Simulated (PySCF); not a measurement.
# C3H10AsB: a tour of settings

Which settings matter for C3H10AsB (`CCCB[AsH2]`)?

Computed with PySCF 2.14.0, with density-fitted response routines of our own, on a single molecule, in the gas phase or a continuum. Atoms are numbered from 0 throughout.

## 1. Starting geometry

15 atoms, charge 0, multiplicity 1; geometry from: GFN2-xTB.

Bonds of the start (Å): C0–C1 1.52, C1–C2 1.53, C2–B3 1.57, B3–As4 2.00, C0–H5 1.09, C0–H6 1.09, C0–H7 1.09, C1–H8 1.09, C1–H9 1.09, C2–H10 1.10, C2–H11 1.10, B3–H12 1.18, As4–H13 1.50, As4–H14 1.50.

## 2. Nuclear shieldings: PBE0/pcSseg-1

The job: settings as JSON, then the geometry in Å.

```
{"job": {"kind": "nmr", "xc": "PBE0", "basis": "pcSseg-1"}, "charge": 0, "multiplicity": 1}
C     -2.322910     0.211054    -0.172616
C     -1.157172    -0.254394     0.692997
C      0.196950     0.148187     0.100941
B      1.481313    -0.332564     0.869969
As     3.248936     0.548087     0.562114
H     -3.272060    -0.083529     0.269929
H     -2.259033    -0.224957    -1.168095
H     -2.315345     1.294867    -0.273213
H     -1.255414     0.177649     1.691801
H     -1.196176    -1.340742     0.800231
H      0.259901    -0.269175    -0.914061
H      0.207604     1.235746    -0.047646
H      1.387483    -1.180629     1.678141
H      3.958206    -0.736397     0.249068
H      3.033303     0.814786    -0.901060
```

With the program's defaults for keys left out, this is: GIAO PBE0/pcSseg-1 NMR shielding, non-relativistic, gas phase.

Command:

```console
> OMP_NUM_THREADS=1 python probes_run.py task.json out
```

This one command runs all jobs of the session in turn.

Log:

```text
coarse grid: 52776 points
cycle   1  E = -2380.2817602677  dE = -6.286e-01  |g| = 7.484e-01  |ddm| = 3.301e+00
cycle   2  E = -2380.2760083418  dE =  5.752e-03  |g| = 6.034e-01  |ddm| = 7.578e-01
cycle   3  E = -2380.3282917613  dE = -5.228e-02  |g| = 1.146e-01  |ddm| = 5.272e-01
cycle   4  E = -2380.3314391154  dE = -3.147e-03  |g| = 2.278e-02  |ddm| = 1.446e-01
cycle   5  E = -2380.3315865308  dE = -1.474e-04  |g| = 5.214e-03  |ddm| = 3.021e-02
cycle   6  E = -2380.3315935995  dE = -7.069e-06  |g| = 1.176e-03  |ddm| = 5.368e-03
final grid: 111632 points
cycle   7  E = -2380.3316392220  dE =  5.777e-08  |g| = 1.305e-03  |ddm| = 2.453e-03
cycle   8  E = -2380.3316390449  dE =  1.771e-07  |g| = 1.530e-03  |ddm| = 2.342e-03
cycle   9  E = -2380.3316396534  dE = -6.085e-07  |g| = 6.374e-05  |ddm| = 1.289e-03
cycle  10  E = -2380.3316396546  dE = -1.233e-09  |g| = 1.540e-05  |ddm| = 9.311e-05
cycle  11  E = -2380.3316396547  dE = -5.502e-11  |g| = 2.130e-06  |ddm| = 1.509e-05
converged SCF energy = -2380.3316396547

GIAO shielding tensors (ppm)
atom      isotropic    diamagn.    paramagn.     s11        s22        s33       span
  0 C      167.106     246.295     -79.189    153.127    161.662    186.530     33.403
  1 C      160.269     246.583     -86.314    143.348    165.593    171.865     28.517
  2 C      142.976     253.083    -110.107    109.038    146.838    173.051     64.013
  3 B       -9.450     189.857    -199.306   -111.949    -37.678    121.278    233.226
  4 As    1786.682    2878.867   -1092.186   1650.313   1726.894   1982.839    332.526
  5 H       30.376      27.989       2.387     25.670     27.748     37.710     12.041
  6 H       30.771      30.037       0.735     27.271     28.870     36.173      8.902
  7 H       30.776      29.844       0.931     26.906     29.102     36.320      9.414
  8 H       30.164      31.141      -0.977     25.622     29.496     35.373      9.751
  9 H       29.932      31.489      -1.557     25.179     28.990     35.628     10.449
 10 H       30.196      33.170      -2.974     25.058     31.444     34.085      9.027
 11 H       29.374      33.439      -4.066     24.594     29.332     34.195      9.602
 12 H       21.906      29.716      -7.810     12.204     25.661     27.852     15.649
 13 H       28.697      28.771      -0.074     21.961     23.430     40.699     18.737
 14 H       28.837      30.287      -1.450     21.568     25.414     39.529     17.961
```

Wall time 66 s (1 thread of Intel Xeon at 2.50GHz, shared host); peak memory 0.83 GiB.

Shifts follow as δ = σ(reference) − σ, with reference shieldings (ppm) from runs at the same level and on the same kind of geometry: ¹H TMS 31.72, ¹³C TMS 186.9, ¹¹B BF3·OEt2 100.1, ⁷⁵As AsH3 1989. The references are single molecules in the gas phase. Shifts against hydride references such as AlH4− lie on their own scale. Atoms listed in one row are averaged.

| atoms | environment | σ (ppm) | δ (ppm) |
| --- | --- | --- | --- |
| C2 | sp3 CH2 bonded to B | 143.0 | 43.9 |
| C1 | sp3 CH2 | 160.3 | 26.7 |
| C0 | methyl carbon | 167.1 | 19.8 |
| H12 | hydrogen on a boron bonded to C, As | 21.91 | 9.81 |
| H13, H14 | hydrogen on an arsenic bonded to B | 28.77 | 2.95 |
| H10, H11 | hydrogen on an sp3 CH2 bonded to B | 29.78 | 1.93 |
| H8, H9 | hydrogen on an sp3 CH2 | 30.05 | 1.67 |
| H5, H6, H7 | hydrogen on a methyl carbon | 30.64 | 1.08 |
| B3 | boron bonded to C, As, H | -9.4 | 109.5 |
| As4 | arsenic bonded to B, 2 H | 1787 | 202 |

The run also stored atomic charges by several schemes (e):

| atoms | Mulliken | IAO | Hirshfeld | ESP fit |
| --- | --- | --- | --- | --- |
| C0 | -0.26 | -0.42 | -0.12 | -0.40 |
| C1 | -0.28 | -0.24 | -0.07 | 0.36 |
| C2 | -0.47 | -0.40 | -0.14 | -0.26 |
| B3 | 0.28 | -0.01 | 0.12 | 0.33 |
| As4 | -0.26 | 0.11 | 0.05 | -0.25 |

Mayer bond orders: C0–C1 1.06, C1–C2 1.02, C2–B3 1.00, B3–As4 1.08.

Orbitals, density, ELF and potential are computed afterwards from the orbital file.

Frontier orbitals at PBE0/pcSseg-1, with the share of their density that lies nearest to each atom:

| orbital | energy (eV) | lies on |
| --- | --- | --- |
| HOMO | -7.28 | As4 55 %; B3 17 %; H13, H14 about 7 % each |
| LUMO | -1.45 | B3 55 %; H12 14 %; As4 8 % |

ELF in a plane through or near 7 of the atoms.

Ten even steps from ' ' (0.00) to '@' (1.00):
```
                                                        
                                                        
                                                        
              ::..                                      
          ::##@@@@%%                                    
          ==@@@@@@@@                ....                
          --@@@@@@@@    ..::::    ..----..              
        ..::##@@@@##    ::++==    --**++::              
      ..::==----++==..::==++++....==--====--..          
      ::++##--..--##++******--++++##**::@@@@%%          
      ==%%@@%%--**@@..==@@++%%++::%%**%%@@@@@@::        
      --##@@%%==****++::##++++::--++--**@@@@@@..        
      ..==**==..--**####**  ..####++  ..**@@**          
          ..    ::%%@@@@@@    ####++      ..            
                ::@@@@@@@@    --==::                    
                ::@@@@@@@@      ..                      
                  --####--                              
                                                        
                                                        
                                                        
```
The map spans 13.2 Å across and 8.8 Å up, centred on the molecule. Atoms in the plane (x, y in Å): C0 (2.3, 0.3), C1 (1.1, -0.6), C2 (-0.2, 0.2), B3 (-1.5, -0.6), H5 (3.3, -0.2), H12 (-1.5, -1.8), H14 (-3.0, 1.5).

log10 of the density (e/Å³) in the same plane.

Values, 10 rows by 14 columns:
```
-4.0 -4.0 -4.0 -4.0 -4.0 -4.0 -4.0 -4.0 -4.0 -4.0 -4.0 -4.0 -4.0 -4.0
-4.0 -4.0 -4.0 -3.2 -3.1 -3.7 -4.0 -4.0 -4.0 -4.0 -4.0 -4.0 -4.0 -4.0
-4.0 -3.8 -2.7 -1.6 -1.3 -2.3 -2.6 -2.5 -2.7 -2.3 -2.5 -3.5 -4.0 -4.0
-4.0 -2.9 -1.9 -0.7 -0.1 -1.6 -1.3 -1.2 -1.7 -0.9 -1.3 -2.5 -4.0 -4.0
-4.0 -2.4 -1.3 -0.3 -0.3 -1.0 -0.3 -0.1 -0.8  0.3 -0.4 -1.8 -3.4 -4.0
-3.9 -2.2 -0.9 -0.1 -0.2  0.1  0.1  0.1  0.4  0.1  0.3 -1.2 -3.1 -4.0
-4.0 -2.7 -1.6 -1.1 -0.8  0.0 -0.4 -0.7  0.1 -1.0 -1.2 -1.9 -3.6 -4.0
-4.0 -3.6 -2.8 -2.3 -1.5 -0.1 -0.8 -1.6 -1.1 -1.9 -2.7 -3.4 -4.0 -4.0
-4.0 -4.0 -4.0 -3.7 -2.6 -1.9 -2.2 -2.8 -2.8 -3.3 -4.0 -4.0 -4.0 -4.0
-4.0 -4.0 -4.0 -4.0 -3.8 -3.3 -3.5 -4.0 -4.0 -4.0 -4.0 -4.0 -4.0 -4.0
```
The map spans 13.2 Å across and 8.8 Å up, centred on the molecule. Atoms in the plane (x, y in Å): C0 (2.3, 0.3), C1 (1.1, -0.6), C2 (-0.2, 0.2), B3 (-1.5, -0.6), H5 (3.3, -0.2), H12 (-1.5, -1.8), H14 (-3.0, 1.5).

On the surface of density 0.002 e/bohr³ the electrostatic potential runs from -0.66 V near As4 to 1.06 V near B3.

## 3. Excited states and response: PBE0/def2-SVPD

Same as in step 2 but for these lines:

```diff
@@ -1,2 +1,2 @@
-{"job": {"kind": "nmr", "xc": "PBE0", "basis": "pcSseg-1"}, "charge": 0, "multiplicity": 1}
+{"job": {"kind": "uv", "xc": "PBE0", "basis": "def2-SVPD", "nstates": 6, "ntriplets": 2}, "charge": 0, "multiplicity": 1}
 C     -2.322910     0.211054    -0.172616
```

Method: TDDFT PBE0/def2-SVPD, vertical, gas phase, core orbitals frozen in the response.

Log:

```text
coarse grid: 52776 points
cycle   1  E = -2380.1793061539  dE = -5.669e-01  |g| = 3.786e-01  |ddm| = 4.948e+00
cycle   2  E = -2380.1746473646  dE =  4.659e-03  |g| = 3.993e-01  |ddm| = 1.095e+00
cycle   3  E = -2380.2160404139  dE = -4.139e-02  |g| = 4.080e-02  |ddm| = 4.858e-01
cycle   4  E = -2380.2164918162  dE = -4.514e-04  |g| = 1.212e-02  |ddm| = 8.831e-02
cycle   5  E = -2380.2165318735  dE = -4.006e-05  |g| = 5.299e-03  |ddm| = 2.688e-02
cycle   6  E = -2380.2165381581  dE = -6.285e-06  |g| = 5.554e-04  |ddm| = 8.360e-03
final grid: 111632 points
cycle   7  E = -2380.2165853644  dE = -5.811e-08  |g| = 5.790e-04  |ddm| = 8.450e-03
cycle   8  E = -2380.2165853275  dE =  3.685e-08  |g| = 6.767e-04  |ddm| = 1.798e-03
cycle   9  E = -2380.2165854540  dE = -1.264e-07  |g| = 4.103e-05  |ddm| = 1.013e-03
cycle  10  E = -2380.2165854546  dE = -5.857e-10  |g| = 6.892e-06  |ddm| = 9.795e-05
converged SCF energy = -2380.2165854546

Static polarisability (au): isotropic 85.889, principal 70.670 77.303 109.695

Singlet excitations
state   eV       nm        f      main configurations
  1   4.4878    276.3   0.04358   H->L 0.93
  2   5.7352    216.2   0.00020   H-2->L 0.84, H-1->L 0.13
  3   6.0114    206.2   0.05897   H-1->L 0.79, H-2->L 0.12
  4   6.4000    193.7   0.03643   H->L+1 0.86
  5   6.6402    186.7   0.05640   H->L+2 0.90, H->L+1 0.08
  6   6.8685    180.5   0.00494   H-3->L 0.87, H-4->L 0.10

Triplet excitations (Tamm-Dancoff, eV): 3.6837 5.1146
```

Run time: 75 s. Hardware: 1 thread of Intel Xeon at 2.50GHz, shared host; peak memory 0.76 GiB.

Frontier orbitals and where they lie:

| orbital | eV | atoms |
| --- | --- | --- |
| HOMO−3 | -9.43 | C1 27 %, C0 16 %, H8 11 % |
| HOMO−2 | -8.90 | B3 25 %, C2 18 %, H12 15 % |
| HOMO−1 | -8.78 | As4 29 %, B3 17 %, C2 15 % |
| HOMO | -7.24 | As4 58 %, B3 18 %, H14 5 % |
| LUMO | -1.44 | B3 50 %, As4 16 %, C2 12 % |
| LUMO+1 | 0.33 | B3 34 %, As4 25 %, H13 12 % |
| LUMO+2 | 0.72 | As4 53 %, H14 22 %, B3 12 % |

With each of the 6 states as a Gaussian band of 0.4 eV half-width at 1/e, the curve within the window shown has maxima at 276 nm (ε 1,800), 193 nm (ε 4,100) L/(mol cm). Beyond the last state computed it falls off for lack of states. The curve at chosen wavelengths:

```tsv
nm	ε (L/mol/cm)
173	550
179	1826
185	3345
190	3992
196	3978
202	3606
208	2932
214	1965
219	1179
225	521
231	199
237	111
243	180
248	346
254	669
260	1075
266	1460
272	1710
277	1763
283	1645
289	1384
295	1065
301	756
306	539
312	340
318	203
```

Leading natural transition orbitals of singlet state 3: the hole lies on As4 40 %; H13, H14 about 13 % each; B3 11 %; the particle on B3 56 %; H12 14 %; As4 8 %.

Leading natural transition orbitals of singlet state 1: the hole lies on As4 45 %; B3 23 %; C2 6 %; the particle on B3 57 %; H12 14 %; As4 6 %.

Ground-state properties from the same run:

| property | computed |
| --- | --- |
| dipole moment (D) | 1.02 |
| polarisability (Å³) | 12.73 |
| HOMO–LUMO gap (eV) | 5.79 |
| −ε(HOMO) (eV) | 7.24 |

(Part 1 of 2 ends here.)
